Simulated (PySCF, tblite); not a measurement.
**C₅H₆FGaO: geometry, infrared bands and NMR shifts**

Aim: predict the infrared bands and NMR shifts of C₅H₆FGaO (`C#C/C(F)=[C](\[GaH2])OC`).

Computed with tblite 0.8.0 and PySCF 2.14.0, with density-fitted response routines of our own, on a single molecule in the gas phase. Atoms count from 0, in the outputs and in this text.

### Step 1. The starting structure

14 atoms, charge 0, multiplicity 1; geometry from: force field or distance geometry start.

Bonds of the start (Å): C0–C1 1.22, C1–C2 1.43, C2–F3 1.37, C2–C4 1.33, C4–Ga5 2.09, C4–O6 1.39, O6–C7 1.41, C0–H8 1.07, Ga5–H9 1.66, Ga5–H10 1.66, C7–H11 1.14, C7–H12 1.12, C7–H13 1.09.

### Step 2. Optimising the geometry with GFN2-xTB

Job settings and geometry (Å):

```
{"job": {"kind": "relax", "xc": "GFN2-xTB", "basis": "xTB"}, "charge": 0, "multiplicity": 1}
C      3.375100    -0.585600     0.901400
C      2.240900    -0.878700     0.544600
C      0.912200    -1.225800     0.157100
F      0.602700    -2.526000    -0.122900
C     -0.042400    -0.312600     0.045800
Ga     0.542000     1.652500     0.473900
O     -1.298200    -0.754900    -0.359300
C     -2.513500    -0.177600     0.066500
H      4.355600    -0.317500     1.220700
H     -0.394100     2.376800     1.632700
H      0.829900     2.739300    -0.754000
H     -3.391800    -0.732900    -0.397600
H     -2.622400     0.873700    -0.303600
H     -2.596500    -0.131300     1.152700
```

Command:

```console
$ OMP_NUM_THREADS=1 python probes_run.py task.json out
```

This one command runs all jobs of the session in turn.

**Question.** This job is followed by: GFN2-xTB harmonic vibrations, gas phase; GIAO PBE0/pcSseg-1 NMR shielding, non-relativistic, gas phase. Predict these results of the whole session: strongest single infrared mode (GFN2-xTB); zero-point energy (GFN2-xTB); 13C shifts against TMS (PBE0/pcSseg-1); 1H shifts against TMS (PBE0/pcSseg-1, means over atoms taken as alike); 19F shifts against CFCl3 (PBE0/pcSseg-1); 17O shifts against H2O (PBE0/pcSseg-1); shieldings of Ga (PBE0/pcSseg-1); surface potential, least and greatest.

The runs gave:

| quantity | value |
| --- | --- |
| strongest single infrared mode (GFN2-xTB) | 1699 cm⁻¹, 657 km/mol |
| zero-point energy (GFN2-xTB) | 52.2 kcal/mol |
| 13C shifts against TMS (PBE0/pcSseg-1) | 171.3, 128.4, 90.3, 84.5, 62.8 ppm |
| 1H shifts against TMS (PBE0/pcSseg-1, means over atoms taken as alike) | 5.19, 4.00, 3.82 ppm |
| 19F shifts against CFCl3 (PBE0/pcSseg-1) | -134.0 ppm |
| 17O shifts against H2O (PBE0/pcSseg-1) | 126.6 ppm |
| shieldings of Ga (PBE0/pcSseg-1) | Ga5 1461.2 ppm |
| surface potential, least and greatest | -1.08 V and 1.98 V |

In words: The optimisation took 116 steps and gained 0.681 eV; among the close pairs (by a distance rule), Ga5–H10 changed most, from 1.665 to 1.557 Å. All 36 modes are real, so the xTB geometry is a minimum. The strongest single mode, at 1699 cm⁻¹, moves mainly H9 and H10. Unscaled tight-binding wavenumbers are off by several per cent, some by more. Its intensities can rank the bands wrongly. C4 (alkene carbon bearing oxygen) lies farthest downfield among carbon, at 171.3 ppm; an sp2 carbon further deshielded by the attached heteroatom. At PBE0/pcSseg-1: Shielding is most anisotropic at Ga5 (span 339 ppm, paramagnetic term -1178 ppm). By nearest atom (PBE0/pcSseg-1), the HOMO sits on C2 27 %; O6 18 % and the LUMO on C0, C1, C4 about 21 % each; C2 9 %. Spin-orbit coupling is left out, which matters for shieldings and couplings at and beside the heavy atoms.

Wall times with 14 atoms in the input: PBE0/pcSseg-1 NMR shielding in PySCF, 1.7 min, on one thread of Intel Xeon at 2.5 GHz. The times give a sense of scale. The hosts were shared, so the times are rough.
